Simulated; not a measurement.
# SrGe3Pd: the cost of one run

Program: an electronic-structure code. Level of theory: DFT PBE, scalar-relativistic, plane waves, PAW. These are calculated values, not measurements.

1 further run of the same task is left out (it didn't finish).

### 1 The system as given

It takes space group I4mm (No. 107, tetragonal). Conventional cell: a = 4.482 Å, b = 4.482 Å, c = 10.290 Å, α = 90.00°, β = 90.00°, γ = 90.00°. Sr (site symmetry 4mm) is surrounded by 12 Ge at 3.33 to 3.45 Å and 5 Pd at 3.50 to 3.66 Å. Ge (site symmetry 4mm) is surrounded by 1 Pd at 2.50 Å and 4 Ge at 2.70 Å. Ge (site symmetry 2mm) is surrounded by 2 Pd at 2.51 Å and 2 Ge at 2.70 Å. Around Pd (site symmetry 4mm) lie 5 Ge at 2.50 to 2.51 Å.

Structure file:

```xyz
5
Lattice="-2.2408 2.2408 5.1448 2.2408 -2.2408 5.1448 2.2408 2.2408 -5.1448" Properties=species:S:1:pos:R:3 pbc="T T T"
Sr    0.0000    0.0000   10.2751
Ge    0.0000    0.0000    4.1128
Ge    0.0000    2.2408    2.6049
Ge    2.2408    0.0000    2.6049
Pd    0.0000    0.0000    6.6172
```

The structure comes from the Materials Project (structure only).

### 2 Reference: the cell as listed

The input, input.yaml:

```yaml
crystal:
  lattice:
    - [-2.24079561, 2.24079561, 5.14479358]
    - [2.24079561, -2.24079561, 5.14479358]
    - [2.24079561, 2.24079561, -5.14479358]
  atoms:
    - { symbol: Sr, position: [0.99858855, 0.99858855, 0.0] }
    - { symbol: Ge, position: [0.3997007, 0.3997007, 0.0] }
    - { symbol: Ge, position: [0.75315465, 0.25315465, 0.5] }
    - { symbol: Ge, position: [0.25315465, 0.75315465, 0.5] }
    - { symbol: Pd, position: [0.64309646, 0.64309646, 0.0] }
basis:
  ecutwfc: 420
kpoints:
  mp_grid: { grid: [12, 12, 12] }
hamiltonian:
  xc: pbe
scf:
  occupations: { method: gaussian, width: 0.1 }
output:
  forces: true
  stress: true
  eigenvalues: true
  populations: true
```

On the command line:

```console
$ dft run input.yaml --threads 1 --pin off --max-ram 1331MiB --backend cpu --events-out ev --progress --plain --runs-dir out
```

What time and memory should one allow on 1 thread of an x86-64 CPU, shared host?

About 53 s, with a peak of 0.79 GiB.
